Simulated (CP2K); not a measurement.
# singlet [SiH3O4]+ at 3 levels

We compute a comparison of 3 runs (AM1, PM3, PM6) of singlet [SiH3O4]+. 

The results are computed with CP2K 2026.2.

12 further runs of the same task are left out: 8 that didn't finish, 4 set aside as unsound or not needed.

### Step 1. The molecule

[SiH3O4]+ has 8 atoms, charge +1, and is taken as a singlet. SMILES of the parent species: `[O][Si](O)(O)O`. The shape is that of a PBE0-D4/def2-TZVP optimisation. This is one conformer, not always the lowest. That shape belongs to the parent species and isn't relaxed for this state.

Bond lengths: O1–Si2 1.656 Å, Si2–O3 1.631 Å, Si2–O4 1.622 Å, Si2–O5 1.624 Å, O3–H6 0.959 Å, O4–H7 0.959 Å, O5–H8 0.958 Å. Angles: O1–Si2–O3 102.2°, O1–Si2–O4 107.0°, O1–Si2–O5 116.5°, O3–Si2–O4 116.6°, O3–Si2–O5 108.2°, O4–Si2–O5 106.6°, Si2–O3–H6 117.6°, Si2–O4–H7 116.9°, Si2–O5–H8 118.2°.

### Step 2. A single-point energy at AM1 (run 1)

The input, job.inp:

```
&FORCE_EVAL
  METHOD Quickstep
  &DFT
    CHARGE 1
    MULTIPLICITY 1
    &QS
      METHOD AM1
      EPS_DEFAULT 1.0E-10
      &SE
        &COULOMB
          CUTOFF [angstrom] 50
          RC_RANGE [angstrom] 0
        &END COULOMB
        &EXCHANGE
          CUTOFF [angstrom] 50
          RC_RANGE [angstrom] 0
        &END EXCHANGE
      &END SE
    &END QS
    &POISSON
      PERIODIC NONE
      POISSON_SOLVER ANALYTIC
    &END POISSON
    &SCF
      SCF_GUESS ATOMIC
      EPS_SCF 1.0E-06
      MAX_SCF 40
      &OT ON
        MINIMIZER CG
        PRECONDITIONER FULL_SINGLE_INVERSE
        LINESEARCH 3PNT
      &END OT
      &OUTER_SCF
        EPS_SCF 1.0E-06
        MAX_SCF 10
      &END OUTER_SCF
    &END SCF
    &PRINT
      &MOMENTS
        PERIODIC F
        REFERENCE COM
        MAX_MOMENT 1
      &END MOMENTS
      &MO_CUBES
        NLUMO 5
        NHOMO -1
        WRITE_CUBE F
      &END MO_CUBES
      &HIRSHFELD OFF
      &END HIRSHFELD
    &END PRINT
  &END DFT
  &SUBSYS
    &CELL
      ABC [angstrom] 18.7 19.5 19.5
      PERIODIC NONE
    &END CELL
    &COORD
      O      8.005500    10.388650    11.016550
      Si     9.227300    10.199550     9.914550
      O     10.540200    10.073550    10.873350
      O      9.173200    11.479950     8.920850
      O      9.156800     8.877350     8.973850
      H     10.694500    10.773850    11.510250
      H      9.329100    11.313950     7.989750
      H      9.258100     8.020050     9.389250
    &END COORD
  &END SUBSYS
&END FORCE_EVAL

&GLOBAL
  PROJECT job
  RUN_TYPE ENERGY
  PRINT_LEVEL MEDIUM
&END GLOBAL
```

The run is started by

```console
$ OMP_NUM_THREADS=1 cp2k.psmp -i job.inp -o job.out
```

The program printed:

```text
CP2K| version string:                                       CP2K version 2026.2
[...]
 GLOBAL| Method name                                                        CP2K
[...]
 GLOBAL| Run type                                                         ENERGY
[...]
                             - Atoms:                                          8
[...]
                             - Spherical basis functions:                     23
[...]
 Number of electrons:                                                         30
[...]
     1 OT CG       0.64E-01    0.0     0.34097545       -46.1765287152 -4.62E+01
[...]
     6 OT CG       0.17E+00    0.0     0.00000088       -51.2599627295 -5.86E-11
  *** SCF run converged in     6 steps ***
  Core-core repulsion energy [eV]:                           2329.84314651704244
  Core Hamiltonian energy [eV]:                             -2335.38643901842852
  Two-electron integral energy [eV]:                        -2778.62245960837345
  Electronic energy [eV]:                                   -3724.69766882261547
  Total energy [eV]:                                        -1394.85452230557280
  Atomic reference energy [eV]:                              1399.39829694538844
  Heat of formation [kcal/mol]:                               104.78194072069265
[...]
 SE_DIPOLE| Moment [Debye]          0.91592928       0.02251450      -2.13586779
 SE_DIPOLE| Derivative [a.u.]       0.00000000       0.00000000       0.00000000
 *** WARNING in qs_scf_post_se.F:140 :: Printing of MO cube files not ***
 *** implemented for Semi-Empirical method.                           ***
 ENERGY| Total FORCE_EVAL ( QS ) energy [hartree]            -51.259962729513930
[...]
```

Run time: 1.8 s. Hardware: 1 thread of Arm Neoverse V1, shared host.

### Step 3. The energy at PM3 (run 2)

The input, molecule.inp:

```
&GLOBAL
   PROJECT_NAME molecule
   RUN_TYPE ENERGY
   PRINT_LEVEL MEDIUM
&END GLOBAL

&FORCE_EVAL
   METHOD Quickstep
   &DFT
      CHARGE 1
      MULTIPLICITY 1
      &QS
         METHOD PM3
         EPS_DEFAULT 1.0E-10
         &SE
            &COULOMB
               CUTOFF [angstrom] 50
               RC_RANGE [angstrom] 0
            &END COULOMB
            &EXCHANGE
               CUTOFF [angstrom] 50
               RC_RANGE [angstrom] 0
            &END EXCHANGE
         &END SE
      &END QS
      &POISSON
         PERIODIC NONE
         POISSON_SOLVER ANALYTIC
      &END POISSON
      &SCF
         SCF_GUESS ATOMIC
         EPS_SCF 1.0E-07
         MAX_SCF 40
         &OT ON
            MINIMIZER CG
            PRECONDITIONER FULL_SINGLE_INVERSE
         &END OT
         &OUTER_SCF
            EPS_SCF 1.0E-07
            MAX_SCF 10
         &END OUTER_SCF
      &END SCF
      # extra output
      &PRINT
         &MOMENTS
            PERIODIC F
            REFERENCE COM
            MAX_MOMENT 1
         &END MOMENTS
         &MO_CUBES
            NLUMO 3
            NHOMO -1
            WRITE_CUBE F
         &END MO_CUBES
         &HIRSHFELD OFF
         &END HIRSHFELD
      &END PRINT
   &END DFT
   # atoms, cell and kinds
   &SUBSYS
      # box in angstrom
      &CELL
         ABC [angstrom] 14.7 15.5 15.5
         PERIODIC NONE
      &END CELL
      &COORD
         SCALED T
         O    0.40853741   0.54120323   0.58171290
         Si   0.49165306   0.52900323   0.51061613
         O    0.58096599   0.52087419   0.57247419
         O    0.48797279   0.61160968   0.44650645
         O    0.48685714   0.44370000   0.44992581
         H    0.59146259   0.56605484   0.61356452
         H    0.49857823   0.60090000   0.38643548
         H    0.49374830   0.38839032   0.47672581
      &END COORD
   &END SUBSYS
&END FORCE_EVAL
```

The run is started by

```console
$ OMP_NUM_THREADS=1 cp2k.psmp -i molecule.inp -o molecule.out
```

The program printed:

```text
CP2K| version string:                                       CP2K version 2026.2
[...]
 GLOBAL| Method name                                                        CP2K
[...]
 GLOBAL| Run type                                                         ENERGY
[...]
                             - Atoms:                                          8
[...]
                             - Spherical basis functions:                     23
[...]
 Number of electrons:                                                         30
[...]
     1 OT CG       0.80E-01    0.0     0.35031502       -42.3762029426 -4.24E+01
[...]
    27 OT CG       0.26E+00    0.0     0.00000008       -47.2472571362 -5.76E-13
  *** SCF run converged in    27 steps ***
  Core-core repulsion energy [eV]:                           2201.84082281294559
  Core Hamiltonian energy [eV]:                             -2107.48392953901293
  Two-electron integral energy [eV]:                        -2760.04028675509699
  Electronic energy [eV]:                                   -3487.50407291656120
  Total energy [eV]:                                        -1285.66325010361584
  Atomic reference energy [eV]:                              1286.18619694538825
  Heat of formation [kcal/mol]:                                12.05944161370093
[...]
 SE_DIPOLE| Moment [Debye]          0.96242689      -0.05160919      -2.31797148
 SE_DIPOLE| Derivative [a.u.]       0.00000000       0.00000000       0.00000000
 *** WARNING in qs_scf_post_se.F:140 :: Printing of MO cube files not ***
 *** implemented for Semi-Empirical method.                           ***
 ENERGY| Total FORCE_EVAL ( QS ) energy [hartree]            -47.247257136238915
[...]
```

It took 1.2 s on 1 thread of Arm Neoverse V1, shared host.

### Step 4. The energy at PM6 (run 3)

The input, mol.inp:

```
&FORCE_EVAL
  METHOD Quickstep
  &DFT
    CHARGE 1
    MULTIPLICITY 1
    &QS
      METHOD PM6
      EPS_DEFAULT 1.0E-10
      &SE
        &COULOMB
          CUTOFF [angstrom] 50
          RC_RANGE [angstrom] 0
        &END
        &EXCHANGE
          CUTOFF [angstrom] 50
          RC_RANGE [angstrom] 0
        &END
      &END
    &END
    &POISSON
      PERIODIC NONE
      POISSON_SOLVER ANALYTIC
    &END
    &SCF
      SCF_GUESS ATOMIC
      EPS_SCF 1.0E-06
      MAX_SCF 100
      &DIAGONALIZATION
        ALGORITHM STANDARD
      &END
      &MIXING
        METHOD DIRECT_P_MIXING
        ALPHA 0.4
      &END
    &END
    &PRINT
      &MOMENTS
        PERIODIC F
        REFERENCE COM
        MAX_MOMENT 1
      &END
      &MO ON
        ENERGIES T
        OCCUPATION_NUMBERS T
        NDIGITS 6
        &EACH
          QS_SCF 0
        &END
        ADD_LAST NUMERIC
      &END
      &HIRSHFELD OFF
      &END
    &END
  &END
  &SUBSYS
    &CELL
      ABC [angstrom] 10.7 11.5 11.5
      PERIODIC NONE
    &END
    &COORD
      O     -1.417600     0.247800     1.193000
      Si    -0.195800     0.058700     0.091000
      O      1.117100    -0.067300     1.049800
      O     -0.249900     1.339100    -0.902700
      O     -0.266300    -1.263500    -0.849700
      H      1.271400     0.633000     1.686700
      H     -0.094000     1.173100    -1.833800
      H     -0.165000    -2.120800    -0.434300
    &END
    &TOPOLOGY
      &CENTER_COORDINATES
      &END
    &END
  &END
&END

&GLOBAL
  PROJECT mol
  RUN_TYPE ENERGY
  PRINT_LEVEL MEDIUM
&END
```

The run is started by

```console
$ OMP_NUM_THREADS=1 cp2k.psmp -i mol.inp -o mol.out
```

The program printed:

```text
CP2K| version string:                                       CP2K version 2026.2
[...]
 GLOBAL| Method name                                                        CP2K
[...]
 GLOBAL| Run type                                                         ENERGY
[...]
                             - Atoms:                                          8
[...]
                             - Spherical basis functions:                     28
[...]
 Number of electrons:                                                         30
[...]
     1 P_Mix/Diag. 0.40E+00    0.0     0.68704171       -40.1873418427 -4.02E+01
[...]
    26 DIIS/Diag.  0.39E-06    0.0     0.00000066       -46.6023736390 -2.50E-12
  *** SCF run converged in    26 steps ***
  Core-core repulsion energy [eV]:                           2124.54885309024394
  Core Hamiltonian energy [eV]:                             -2112.68785637991687
  Two-electron integral energy [eV]:                        -2559.95214885457926
  Electronic energy [eV]:                                   -3392.66393080720673
  Total energy [eV]:                                        -1268.11507771696279
  Atomic reference energy [eV]:                              1272.48720744538832
  Heat of formation [kcal/mol]:                               100.82371471787049
[...]
 SE_DIPOLE| Moment [Debye]         -1.19400309      -0.26443655      -1.42871167
 SE_DIPOLE| Derivative [a.u.]       0.00000000       0.00000000       0.00000000
 ENERGY| Total FORCE_EVAL ( QS ) energy [hartree]            -46.602373638980652
[...]
```

It took 0.28 s on 1 thread of Arm Neoverse V1, shared host.

### Step 5. All runs side by side

```
run  level  SCF convergence threshold                cell  energy (Eh)  heat of formation (kcal/mol)  wall time
  1    AM1                      1e-06  (18.7, 19.5, 19.5)   -51.259963                         104.8      1.8 s
  2    PM3                      1e-07  (14.7, 15.5, 15.5)   -47.247257                          12.1      1.2 s
  3    PM6                      1e-06  (10.7, 11.5, 11.5)   -46.602374                         100.8     0.28 s
```

### Step 6. Results

```
                quantity           value
     run 3: total energy    -46.60237 Eh
      run 3: HOMO energy       -17.67 eV
run 3: heat of formation  100.8 kcal/mol
```

**Reading.** Force-field and semi-empirical energies have zeros of their own, so their totals don't compare. All runs together took 3.4 s, the longest 1.8 s.
